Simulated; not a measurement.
## CH₆FNSi₂, SMILES F[SiH]1NC1[SiH3]: energies of removing a hydrogen, step by step

Program: an electronic-structure code, Python API.

Typed at the interpreter:
```pycon
>>> import dft as az
>>> def total_energy(molecule, charge=0, unpaired=0):
...     calc = (
...         molecule.calculation()
...         .basis(gaussian="def2-SVPD")
...         .functional("b3lyp")
...     )
...     if charge:
...         calc = calc.charge(charge)
...     if unpaired:
...         calc = calc.spin("collinear", total=unpaired)
...     report = calc.run(threads=1).report
...     if report["published_state_doubts"]:
...         print("  doubts:", report["published_state_doubts"])
...     return report["free_energy_ev"]
...
>>> def without(molecule, index):
...     rest = az.Crystal.molecule()
...     for i, site in enumerate(molecule.cartesian_sites):
...         if i != index:
...             rest = rest.atom(site.symbol, site.position_ang)
...     return rest
...
>>> geometry_ang = [
...     ("F", [-1.5213, -0.4891, 2.4549]),
...     ("Si", [-0.5009, 0.1726, 1.4416]),
...     ("N", [0.4217, -1.1258, 0.8956]),
...     ("C", [-0.3091, -0.6682, -0.1866]),
...     ("Si", [0.189, 0.4969, -1.5172]),
...     ("H", [0.5125, 1.1031, 2.022]),
...     ("H", [1.4467, -0.8088, 0.8404]),
...     ("H", [-1.1965, -1.2777, -0.4415]),
...     ("H", [-0.8355, 1.5722, -1.664]),
...     ("H", [1.452, 1.1696, -1.0633]),
...     ("H", [0.4068, -0.2018, -2.7613]),
... ]
>>> mol = az.Crystal.molecule()
>>> for symbol, xyz in geometry_ang:
...     mol = mol.atom(symbol, xyz)
...
>>> whole = total_energy(mol, 0)
>>> hydrogen = total_energy(az.Crystal.molecule().atom("H", (0, 0, 0)), 0, 1)
>>> print(f"E(molecule) = {whole:.5f} eV, E(H) = {hydrogen:.5f} eV")
E(molecule) = -21088.76405 eV, E(H) = -13.63995 eV
>>> for index in [5, 6, 7]:
...     radical = total_energy(without(mol, index), 0, 1)
...     print(f"H{index}: homolysis {(radical + hydrogen - whole):.3f} eV")
...     anion = total_energy(without(mol, index), -1)
...     print(f"H{index}: loss of a proton {(anion - whole):.3f} eV")
...
H5: homolysis 3.808 eV
H5: loss of a proton 15.272 eV
H6: homolysis 4.262 eV
H6: loss of a proton 16.336 eV
H7: homolysis 4.254 eV
H7: loss of a proton 16.667 eV
```

Total energies depend on the basis set; only differences at equal settings carry meaning. The geometry is a force-field or estimated start, not a minimum of this method, and the basis set is short of its limit. All parts are taken at fixed geometry, without zero-point energy. b3lyp holds the VWN-RPA fit, as in Gaussian; the form of ORCA and Turbomole is b3lyp5. Finished in 39 s on 1 thread of Intel(R) Xeon(R) 6975P-C (Granite Rapids) (shared host), peak memory 0.52 GiB.
